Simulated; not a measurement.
# Ta2HN: the cost of one run

Method: DFT PBE+D3(BJ), scalar-relativistic, plane waves, PAW.

28 further runs of the same task are left out: 1 that didn't finish, 27 set aside as unsound or not needed.

## 1. The structure to begin with

It takes space group P3m1 (No. 156, trigonal). The conventional cell has a = 3.071 Å, b = 3.071 Å, c = 19.357 Å, α = 90.00°, β = 90.00°, γ = 120.00°. Ta (site symmetry 3m) is surrounded by 3 N at 2.13 Å. Around N (site symmetry 3m) lie 6 Ta at 2.13 Å. H (site symmetry 3m) has 1 Ta at 2.57 Å as nearest neighbours.

Structure file:

```
Ta N H
1.0
     3.07086    0.00000    0.00000
    -1.53543    2.65944    0.00000
     0.00000    0.00000   19.35702
Ta N H
2 1 1
Direct
  0.33333 0.66667 0.32841
  0.66667 0.33333 0.20664
  0.00000 0.00000 0.26753
  0.33333 0.66667 0.46118
```

This is the geometry of the first run shown, built on a cell relaxed beforehand with the same method.

## 2. The scan

Atoms count from 1 in the order of the input.

H is moved along a line over the surface and along the normal, above a rigid substrate.

First coordinate, position of H4 along the long diagonal of the hexagonal surface cell, from above Ta1: 9 values from 0.00 to 4.73 Å, periodic. Second coordinate, height of H4 above the plane of Ta1: 8 values from 0.51 to 3.77 Å.

Nothing else is relaxed. Points are written as (first, second).

## 3. Grid point (0.00 Å, 2.57 Å)

The cell repeats along c, and a dipole correction in the vacuum removes the field between the copies.

input.yaml reads:

```yaml
crystal:
  lattice:
    - [3.0708588097, 0.0, 0.0]
    - [-1.5354294049, 2.6594417407, 0.0]
    - [0.0, 0.0, 19.3570194332]
  atoms:
    - { symbol: Ta, position: [0.3333333333, 0.6666666667, 0.328409002] }
    - { symbol: Ta, position: [0.6666666667, 0.3333333333, 0.206643384] }
    - { symbol: "N", position: [0.0, 0.0, 0.267526193] }
    - { symbol: H, position: [0.3333333333, 0.6666666667, 0.4611773762], spin: 1.0 }
basis:
  ecutwfc: 420
kpoints:
  mp_grid: { grid: [9, 9, 1] }
hamiltonian:
  xc: pbe
  pseudopotentials: { kind: paw, paw: { folder: soft_1 } }
  dispersion: d3bj
scf:
  occupations: { method: gaussian, width: 0.1 }
output:
  forces: true
  eigenvalues: true
  populations: true
magnetization:
  spin_polarized: true
efield:
  axis: 3
  dipole_correction: true
  ramp_width: 0.04
```

Run with:

```sh
$ dft run input.yaml --threads 1 --pin off --max-ram 3072MiB --backend cpu --events-out ev --progress --plain --runs-dir out
```

What time and memory should one allow on 1 thread of Arm Neoverse V2, shared host?

About 15 s, with a peak of 0.38 GiB.
